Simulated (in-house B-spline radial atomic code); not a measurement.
# Nd³⁺ in a hard spherical wall

What does confinement do to Nd³⁺? The free system is solved first, then the same system inside hard walls. More than one configuration is followed.

Program: in-house B-spline radial atomic code version 1. Level of theory: non-relativistic PBE, spin-polarised, spherical fractional occupations, point nucleus, basis-set limit. These are calculated values, not measurements, unless marked.

### Step 1. Starting point

| Item | Value |
| --- | --- |
| element | neodymium (Z = 60) |
| charge | +3 |
| electrons | 57 |
| configuration | [Xe] 4f3 |
| Hamiltonian | non-relativistic |
| nucleus | point |

Outer shells as boxes (Hund's rule):

[Xe] 4f3
```
[Xe] core
4f [↑ ][↑ ][↑ ][  ][  ][  ][  ]
```

Where spins are not typed, each open shell is filled with up spins first.

The run's settings:

```ini
Z = 60
electrons = 57.0
configuration = [Xe] 4f3
hamiltonian = nr
method = pbe,pbe
spin_polarised = True
```

The reference is known from an earlier run: -9284.937455 hartree in all. Up to eight levels, counted from the top:

```
orbital  occupation  energy (eV)  <r> (bohr)
4p down           3      -247.24      0.6558
  4d up           5      -151.39      0.7013
4d down           5      -148.84      0.7017
  5s up           1      -63.356       1.503
5s down           1      -62.147       1.517
  5p up           3      -47.779       1.664
5p down           3      -46.822       1.682
  4f up           3      -35.367      0.9203
```

### Step 2. Wall at 4.22 bohr, configuration [Xe] 4f3

Settings: those of step 1 with these lines changed.

```diff
@@ -6 +6,2 @@
 spin_polarised = True
+wall_radius = 4.22
```

Results of the run (chosen fields of its result record, rounded):

```text
{
  "status": "converged",
  "iterations": 10,
  "energy [hartree]": {"total": -9284.9162233, "kinetic": 9282.27656777, "nuclear": -21944.1169062, "coulomb": 3590.41453118, "xc": -213.490416025},
  "orbitals [hartree, bohr; first row names the columns]": [
    ["name", "occ", "eps", "<r>"],
    ["1s up", 1.0, -1512.218, 0.0253],
    ["1s down", 1.0, -1512.218, 0.0253],
    ["2s up", 1.0, -237.92438, 0.10812],
    ["2s down", 1.0, -237.92363, 0.10812],
    ["2p up", 3.0, -225.55283, 0.091817],
    ["2p down", 3.0, -225.55246, 0.091816],
    ["3s up", 1.0, -52.397635, 0.28163],
    ["3s down", 1.0, -52.355276, 0.2815],
    ["3p up", 3.0, -46.994674, 0.27144],
    ["3p down", 3.0, -46.955868, 0.27129],
    ["3d up", 5.0, -36.93015, 0.24258],
    ["3d down", 5.0, -36.901857, 0.24241],
    ["4s up", 1.0, -11.212824, 0.63823],
    ["4s down", 1.0, -11.118993, 0.63817],
    ["4p up", 3.0, -9.1625874, 0.65585],
    ["4p down", 3.0, -9.0687175, 0.65585],
    ["4d up", 5.0, -5.5464379, 0.70137],
    ["4d down", 5.0, -5.4528452, 0.70181],
    ["5s up", 1.0, -2.3154582, 1.5019],
    ["5s down", 1.0, -2.2711183, 1.5148],
    ["5p up", 3.0, -1.7417846, 1.6521],
    ["5p down", 3.0, -1.7064621, 1.668],
    ["4f up", 3.0, -1.2835692, 0.91867]
  ],
  "sum_r [bohr^k]": {"-1": 365.7353, "1": 33.39436, "2": 37.81075},
  "pressure [GPa]": 8.076116,
  "energy_minus_base [hartree]": 0.0212320333
}
```

Run time: 0.17 s. Hardware: 1 thread, shared host.

energy_minus_base is the energy less that of the reference run. pressure is −dE/dV on the wall, from the slope of the orbitals there.

### Step 3. Wall at 2.33 bohr, configuration [Xe] 4f3

Settings: those of step 2 with these lines changed.

```diff
@@ -6,2 +6,2 @@
 spin_polarised = True
-wall_radius = 4.22
+wall_radius = 2.33
```

Result record:

```text
{
  "status": "converged",
  "iterations": 8,
  "energy [hartree]": {"total": -9281.03522711, "kinetic": 9302.70773544, "nuclear": -22004.8482842, "coulomb": 3636.02359589, "xc": -214.918274268},
  "orbitals [hartree, bohr; first row names the columns]": [
    ["name", "occ", "eps", "<r>"],
    ["1s up", 1.0, -1511.2233, 0.0253],
    ["1s down", 1.0, -1511.2234, 0.0253],
    ["2s up", 1.0, -236.98641, 0.10812],
    ["2s down", 1.0, -236.98573, 0.10812],
    ["2p up", 3.0, -224.60727, 0.091823],
    ["2p down", 3.0, -224.60701, 0.091822],
    ["3s up", 1.0, -51.505041, 0.28173],
    ["3s down", 1.0, -51.463107, 0.28159],
    ["3p up", 3.0, -46.099354, 0.27155],
    ["3p down", 3.0, -46.060955, 0.2714],
    ["3d up", 5.0, -36.029477, 0.2427],
    ["3d down", 5.0, -36.001494, 0.24254],
    ["4s up", 1.0, -10.418138, 0.64084],
    ["4s down", 1.0, -10.323529, 0.64078],
    ["4p up", 3.0, -8.3743535, 0.65954],
    ["4p down", 3.0, -8.2797659, 0.65957],
    ["4d up", 5.0, -4.7761601, 0.70888],
    ["4d down", 5.0, -4.6823018, 0.7095],
    ["5s up", 1.0, -1.5419108, 1.3251],
    ["5s down", 1.0, -1.4927496, 1.3294],
    ["5p up", 3.0, -0.83357916, 1.3613],
    ["5p down", 3.0, -0.78862264, 1.3653],
    ["4f up", 3.0, -0.53196691, 0.87479]
  ],
  "sum_r [bohr^k]": {"-1": 366.7475, "1": 31.22563, "2": 29.92448},
  "pressure [GPa]": 4560.801,
  "energy_minus_base [hartree]": 3.90222822
}
```

Wall time 0.13 s (1 thread, shared host).

### Step 4. Wall at 4.22 bohr, configuration [Kr] 4d10 4f3 5s2 5p5 5f1

The run's settings:

```ini
Z = 60
electrons = 57.0
configuration = [Kr] 4d10 4f3 5s2 5p5 5f1
hamiltonian = nr
method = pbe,pbe
spin_polarised = True
wall_radius = 4.22
```

Result record:

```text
{
  "status": "converged",
  "iterations": 9,
  "energy [hartree]": {"total": -9283.23377388, "kinetic": 9281.65278776, "nuclear": -21934.559837, "coulomb": 3583.0012182, "xc": -213.327942883},
  "orbitals [hartree, bohr; first row names the columns]": [
    ["name", "occ", "eps", "<r>"],
    ["1s up", 1.0, -1512.3768, 0.0253],
    ["1s down", 1.0, -1512.3745, 0.0253],
    ["2s up", 1.0, -238.06747, 0.10811],
    ["2s down", 1.0, -238.06549, 0.10811],
    ["2p up", 3.0, -225.6989, 0.091814],
    ["2p down", 3.0, -225.69646, 0.091814],
    ["3s up", 1.0, -52.52849, 0.28163],
    ["3s down", 1.0, -52.481317, 0.28148],
    ["3p up", 3.0, -47.126173, 0.27143],
    ["3p down", 3.0, -47.082471, 0.27127],
    ["3d up", 5.0, -37.062504, 0.24257],
    ["3d down", 5.0, -37.030127, 0.24238],
    ["4s up", 1.0, -11.349393, 0.63837],
    ["4s down", 1.0, -11.246839, 0.63832],
    ["4p up", 3.0, -9.2996344, 0.65602],
    ["4p down", 3.0, -9.1969261, 0.65596],
    ["4d up", 5.0, -5.684128, 0.70156],
    ["4d down", 5.0, -5.5809041, 0.70154],
    ["4f up", 3.0, -1.4184997, 0.91294],
    ["5s up", 1.0, -2.4393658, 1.4923],
    ["5s down", 1.0, -2.3504407, 1.4982],
    ["5p up", 3.0, -1.858865, 1.6372],
    ["5p down", 2.0, -1.7742416, 1.6458],
    ["5f up", 1.0, -0.097611866, 2.4559]
  ],
  "sum_r [bohr^k]": {"-1": 365.576, "1": 34.05038, "2": 40.88449},
  "pressure [GPa]": 40.45272,
  "energy_minus_base [hartree]": 1.70368145
}
```

Run time: 0.15 s. Hardware: 1 thread, shared host.

### Step 5. Wall at 2.33 bohr, configuration [Kr] 4d10 4f3 5s2 5p5 5f1

Settings: those of step 4 with these lines changed.

```diff
@@ -6,2 +6,2 @@
 spin_polarised = True
-wall_radius = 4.22
+wall_radius = 2.33
```

Result record:

```text
{
  "status": "converged",
  "iterations": 9,
  "energy [hartree]": {"total": -9277.99958514, "kinetic": 9303.41238549, "nuclear": -22003.9980183, "coulomb": 3637.59797654, "xc": -215.011928867},
  "orbitals [hartree, bohr; first row names the columns]": [
    ["name", "occ", "eps", "<r>"],
    ["1s up", 1.0, -1511.2335, 0.0253],
    ["1s down", 1.0, -1511.23, 0.0253],
    ["2s up", 1.0, -236.95857, 0.10812],
    ["2s down", 1.0, -236.9557, 0.10812],
    ["2p up", 3.0, -224.5866, 0.091817],
    ["2p down", 3.0, -224.58293, 0.091817],
    ["3s up", 1.0, -51.45024, 0.28174],
    ["3s down", 1.0, -51.39468, 0.28158],
    ["3p up", 3.0, -46.045471, 0.27157],
    ["3p down", 3.0, -45.993811, 0.27138],
    ["3d up", 5.0, -35.976418, 0.24271],
    ["3d down", 5.0, -35.937888, 0.2425],
    ["4s up", 1.0, -10.40201, 0.6416],
    ["4s down", 1.0, -10.289876, 0.64171],
    ["4p up", 3.0, -8.360355, 0.66055],
    ["4p down", 3.0, -8.2483971, 0.66065],
    ["4d up", 5.0, -4.7668326, 0.71095],
    ["4d down", 5.0, -4.6545549, 0.71095],
    ["4f up", 3.0, -0.53481307, 0.88333],
    ["5s up", 1.0, -1.5810413, 1.3277],
    ["5s down", 1.0, -1.4624553, 1.3279],
    ["5p up", 3.0, -0.87467272, 1.3636],
    ["5p down", 2.0, -0.75620247, 1.364],
    ["5f up", 1.0, 2.2470732, 1.3349]
  ],
  "sum_r [bohr^k]": {"-1": 366.7333, "1": 31.25174, "2": 30.09588},
  "pressure [GPa]": 5253.22,
  "energy_minus_base [hartree]": 6.93787019
}
```

It took 0.14 s on 1 thread, shared host.

### Step 6. Wall at 4.22 bohr, configuration [Kr] 4d10 4f3 5s2 5p5 5d1

The run's settings:

```ini
Z = 60
electrons = 57.0
configuration = [Kr] 4d10 4f3 5s2 5p5 5d1
hamiltonian = nr
method = pbe,pbe
spin_polarised = True
wall_radius = 4.22
```

Result record:

```text
{
  "status": "converged",
  "iterations": 10,
  "energy [hartree]": {"total": -9284.10878378, "kinetic": 9281.65228092, "nuclear": -21938.7339297, "coulomb": 3586.40961226, "xc": -213.436747249},
  "orbitals [hartree, bohr; first row names the columns]": [
    ["name", "occ", "eps", "<r>"],
    ["1s up", 1.0, -1512.3066, 0.0253],
    ["1s down", 1.0, -1512.3043, 0.0253],
    ["2s up", 1.0, -238.00181, 0.10812],
    ["2s down", 1.0, -237.99773, 0.10812],
    ["2p up", 3.0, -225.63157, 0.091816],
    ["2p down", 3.0, -225.62755, 0.091815],
    ["3s up", 1.0, -52.473848, 0.28163],
    ["3s down", 1.0, -52.428382, 0.28149],
    ["3p up", 3.0, -47.071217, 0.27144],
    ["3p down", 3.0, -47.028919, 0.27129],
    ["3d up", 5.0, -37.006469, 0.24258],
    ["3d down", 5.0, -36.974257, 0.2424],
    ["4s up", 1.0, -11.289295, 0.63816],
    ["4s down", 1.0, -11.188424, 0.63808],
    ["4p up", 3.0, -9.2389662, 0.65577],
    ["4p down", 3.0, -9.1378204, 0.65565],
    ["4d up", 5.0, -5.6224693, 0.70125],
    ["4d down", 5.0, -5.5202407, 0.70098],
    ["4f up", 3.0, -1.3581533, 0.91554],
    ["5s up", 1.0, -2.3861621, 1.4972],
    ["5s down", 1.0, -2.2857558, 1.5048],
    ["5p up", 3.0, -1.8092278, 1.6432],
    ["5p down", 2.0, -1.714249, 1.6568],
    ["5d up", 1.0, -0.93151006, 2.0115]
  ],
  "sum_r [bohr^k]": {"-1": 365.6456, "1": 33.65906, "2": 38.91452},
  "pressure [GPa]": 13.39487,
  "energy_minus_base [hartree]": 0.828671546
}
```

Run time: 0.17 s. Hardware: 1 thread, shared host.

### Step 7. Wall at 2.33 bohr, configuration [Kr] 4d10 4f3 5s2 5p5 5d1

Settings: those of step 6 with these lines changed.

```diff
@@ -6,2 +6,2 @@
 spin_polarised = True
-wall_radius = 4.22
+wall_radius = 2.33
```

Result record:

```text
{
  "status": "converged",
  "iterations": 9,
  "energy [hartree]": {"total": -9279.82473636, "kinetic": 9302.95866559, "nuclear": -22003.1262897, "coulomb": 3635.32021026, "xc": -214.977322475},
  "orbitals [hartree, bohr; first row names the columns]": [
    ["name", "occ", "eps", "<r>"],
    ["1s up", 1.0, -1511.2485, 0.0253],
    ["1s down", 1.0, -1511.2449, 0.0253],
    ["2s up", 1.0, -236.99372, 0.10812],
    ["2s down", 1.0, -236.98533, 0.10812],
    ["2p up", 3.0, -224.61591, 0.091823],
    ["2p down", 3.0, -224.60799, 0.091822],
    ["3s up", 1.0, -51.51797, 0.28174],
    ["3s down", 1.0, -51.470414, 0.28159],
    ["3p up", 3.0, -46.112496, 0.27157],
    ["3p down", 3.0, -46.067741, 0.27141],
    ["3d up", 5.0, -36.041137, 0.24273],
    ["3d down", 5.0, -36.005375, 0.24255],
    ["4s up", 1.0, -10.441299, 0.6409],
    ["4s down", 1.0, -10.334112, 0.64085],
    ["4p up", 3.0, -8.3977955, 0.65968],
    ["4p down", 3.0, -8.2902504, 0.65953],
    ["4d up", 5.0, -4.8004264, 0.70939],
    ["4d down", 5.0, -4.6911819, 0.70888],
    ["4f up", 3.0, -0.56130564, 0.87769],
    ["5s up", 1.0, -1.5872012, 1.3261],
    ["5s down", 1.0, -1.4621106, 1.3271],
    ["5p up", 3.0, -0.87976475, 1.362],
    ["5p down", 2.0, -0.75580287, 1.3634],
    ["5d up", 1.0, 0.41487769, 1.4062]
  ],
  "sum_r [bohr^k]": {"-1": 366.7188, "1": 31.27244, "2": 30.07708},
  "pressure [GPa]": 4830.201,
  "energy_minus_base [hartree]": 5.11271897
}
```

Wall time 0.14 s (1 thread, shared host).

### Step 8. Results

| configuration | radius (bohr) | energy above the free system (eV) | pressure (GPa) | highest level (eV) |
| --- | --- | --- | --- | --- |
| [Xe] 4f3 | 4.22 | 0.578 | 8.08 | -34.928 (4f up) |
| [Xe] 4f3 | 2.33 | 106.19 | 4561 | -14.476 (4f up) |
| [Kr] 4d10 4f3 5s2 5p5 5f1 | 4.22 | 46.360 | 40.5 | -2.656 (5f up) |
| [Kr] 4d10 4f3 5s2 5p5 5f1 | 2.33 | 188.79 | 5253 | 61.146 (5f up) |
| [Kr] 4d10 4f3 5s2 5p5 5d1 | 4.22 | 22.549 | 13.4 | -25.348 (5d up) |
| [Kr] 4d10 4f3 5s2 5p5 5d1 | 2.33 | 139.12 | 4830 | 11.289 (5d up) |

For [Xe] 4f3 the energy above the free reference is 0.578 eV at 4.22 bohr and 106.19 eV at 2.33 bohr, where the electrons press on it with 4561 GPa. Of [Xe] 4f3 and [Kr] 4d10 4f3 5s2 5p5 5f1, the first stays lower at every radius that both share. At 2.33 bohr the lowest of all 3 is [Xe] 4f3. A hard wall is a crude model of an atom's surroundings.
